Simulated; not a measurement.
**CH6Al2O: rigid scan of one bond length**

How does the energy of CH6Al2O change as one bond is stretched? A script is to give a rigid scan of one bond length; the system is CH6Al2O. SMILES: [CH3][Al]([OH])[AlH2].

Program: an electronic-structure code through its Python package. Level of theory: MP2/def2-SVP. These are calculated values, not measurements.

### Step 1. Starting point

Bond lengths: C1–Al2 1.951 Å, Al2–O3 1.825 Å, Al2–Al4 2.524 Å, C1–H5 1.106 Å, C1–H6 1.184 Å, C1–H7 1.119 Å, O3–H8 1.045 Å, Al4–H9 1.611 Å, Al4–H10 1.582 Å. Angles: C1–Al2–O3 118.5°, C1–Al2–Al4 120.8°, O3–Al2–Al4 120.6°, Al2–C1–H5 113.2°, Al2–C1–H6 108.7°, Al2–C1–H7 111.3°, H5–C1–H6 106.8°, H5–C1–H7 110.9°, H6–C1–H7 105.6°, Al2–O3–H8 102.3°, Al2–Al4–H9 119.9°, Al2–Al4–H10 119.1°, H9–Al4–H10 120.4°.

The script holds or builds the structure itself.

### Step 2. Script

scan_ch6al2o.py

```python
"""Stretching a bond of CH6Al2O, the rest held rigid."""

from dataclasses import dataclass

import dft as az
import numpy as np


@dataclass
class RunConfig:
    basis_set: str = "def2-SVP"
    method: str = "MP2"


cfg = RunConfig()


def main() -> None:
    ch6al2o = (
        az.Crystal.molecule()
        .atom("C", (-0.8277, -0.1389, -1.5533))
        .atom("Al", (-0.0895, -0.4786, 0.2203))
        .atom("O", (-0.0805, -2.193, 0.8465))
        .atom("Al", (0.9339, 1.3901, 1.5737))
        .atom("H", (-1.2377, -1.0462, -2.0358))
        .atom("H", (-1.724, 0.6281, -1.451))
        .atom("H", (-0.0771, 0.3607, -2.2166))
        .atom("H", (0.8527, -2.5417, 0.5299))
        .atom("H", (1.5028, 1.0932, 3.0513))
        .atom("H", (0.8302, 2.875, 1.038))
    )

    symbols = [site.symbol for site in ch6al2o.cartesian_sites]
    start = np.array([site.position_ang for site in ch6al2o.cartesian_sites])
    axis = (start[8] - start[3]) / np.linalg.norm(start[8] - start[3])
    moving = [8]
    lengths, energies = [1.418, 1.482, 1.546, 1.611, 1.675, 1.74, 1.804, 1.901], []
    for length in lengths:
        xyz = start.copy()
        xyz[moving] += (length - np.linalg.norm(start[8] - start[3])) * axis
        point = az.Crystal.molecule()
        for symbol, xyz in zip(symbols, xyz):
            point = point.atom(symbol, xyz.tolist())
        calculation = (
            point.calculation()
            .basis(gaussian=cfg.basis_set)
            .correlation(cfg.method)
        )
        r = calculation.run(threads=1).report
        energies.append(r["free_energy_ev"])
        print(f"r = {length:6.3f} A  E = {energies[-1]:.5f} eV  <S^2> = {abs(r['mean_field']['state']['spin_squared']):.3f}")

    # quartic fit about the minimum
    fit = np.polynomial.Polynomial.fit(lengths, np.array(energies) - min(energies), 4).convert()
    roots = [r.real for r in fit.deriv().roots() if abs(r.imag) < 1e-9 and fit.deriv(2)(r.real) > 0]
    r_e = min(roots, key=lambda r: abs(r - lengths[int(np.argmin(energies))]))
    print(f"minimum of the fit at {r_e:.4f} A, force constant {fit.deriv(2)(r_e):.2f} eV/A^2")


if __name__ == "__main__":
    main()
```

### Step 3. The input behind the calls

The engine receives this input (first run):

```yaml
crystal:
  periodic: [false, false, false]
  atoms:
    - { symbol: C, position_ang: [-0.8277, -0.1389, -1.5533] }
    - { symbol: Al, position_ang: [-0.0895, -0.4786, 0.2203] }
    - { symbol: O, position_ang: [-0.0805, -2.193, 0.8465] }
    - { symbol: Al, position_ang: [0.9339, 1.3901, 1.5737] }
    - { symbol: H, position_ang: [-1.2377, -1.0462, -2.0358] }
    - { symbol: H, position_ang: [-1.724, 0.6281, -1.451] }
    - { symbol: H, position_ang: [-0.0771, 0.3607, -2.2166] }
    - { symbol: H, position_ang: [0.8527, -2.5417, 0.5299] }
    - { symbol: H, position_ang: [1.4346664615018347, 1.128757826648102, 2.8743372359203923] }
    - { symbol: H, position_ang: [0.8302, 2.875, 1.038] }
basis:
  gaussian:
    orbitals: def2-SVP
correlation:
  method: mp2
```

### Step 4. Launch

The run is started by

```sh
python scan_ch6al2o.py
```

The log of the run:

```text
r =  1.418 A  E = -16334.44104 eV  <S^2> = 0.000
r =  1.482 A  E = -16334.60114 eV  <S^2> = 0.000
r =  1.546 A  E = -16334.67571 eV  <S^2> = 0.000
r =  1.611 A  E = -16334.68295 eV  <S^2> = 0.000
r =  1.675 A  E = -16334.63775 eV  <S^2> = 0.000
r =  1.740 A  E = -16334.55105 eV  <S^2> = 0.000
r =  1.804 A  E = -16334.43512 eV  <S^2> = 0.000
r =  1.901 A  E = -16334.21808 eV  <S^2> = 0.000
minimum of the fit at 1.5856 A, force constant 14.04 eV/A^2
```

Run time: 9.6 s. Hardware: 1 thread of Arm Neoverse V1, shared host; peak memory 0.22 GiB.

### Step 5. What changed from run to run

The engine's inputs for some of the other runs:

Run 2, against run 1:

```diff
@@ -12 +12 @@
-    - { symbol: H, position_ang: [1.4346664615018347, 1.128757826648102, 2.8743372359203923] }
+    - { symbol: H, position_ang: [1.4572680507374607, 1.1169624112076777, 2.9330401859196202] }
```

Run 4, against run 1:

```diff
@@ -12 +12 @@
-    - { symbol: H, position_ang: [1.4346664615018347, 1.128757826648102, 2.8743372359203923] }
+    - { symbol: H, position_ang: [1.502824379040519, 1.0931872769605728, 3.0513633195118137] }
```

Run 8, against run 1:

```diff
@@ -12 +12 @@
-    - { symbol: H, position_ang: [1.4346664615018347, 1.128757826648102, 2.8743372359203923] }
+    - { symbol: H, position_ang: [1.6052378302644486, 1.0397393007461508, 3.317361061695815] }
```

### Step 6. What each run gave

One row for each of the 8 runs:

| run | distance (Å) | energy from run 4 (eV) | iterations in all | CPU time (s) |
| --- | --- | --- | --- | --- |
| 1 | 1.42 | 0.2419 | 11 | 1.1 |
| 2 | 1.48 | 0.0818 | 11 | 1.1 |
| 3 | 1.55 | 0.0072 | 11 | 1.1 |
| 4 | 1.61 | 0.0000 | 11 | 1.1 |
| 5 | 1.68 | 0.0452 | 11 | 1.1 |
| 6 | 1.74 | 0.1319 | 11 | 1.1 |
| 7 | 1.80 | 0.2478 | 11 | 1.1 |
| 8 | 1.90 | 0.4649 | 11 | 1.1 |

### Step 7. What came out

```
                        quantity     value
bond length at the fit's minimum  1.5856 Å
                   runs compared         8
                 range of energy  0.465 eV
      lowest point, distance (Å)      1.61
```

**Reading.** The curve has its lowest point inside the range, at 1.61. The ends stand 0.242 and 0.465 eV above it. Reading the output:
- The rest of the molecule is held rigid at a force-field or estimated start geometry, and the basis set is modest; single-reference methods fail as a bond breaks.
- The orbitals are restricted, so S² is zero by construction.
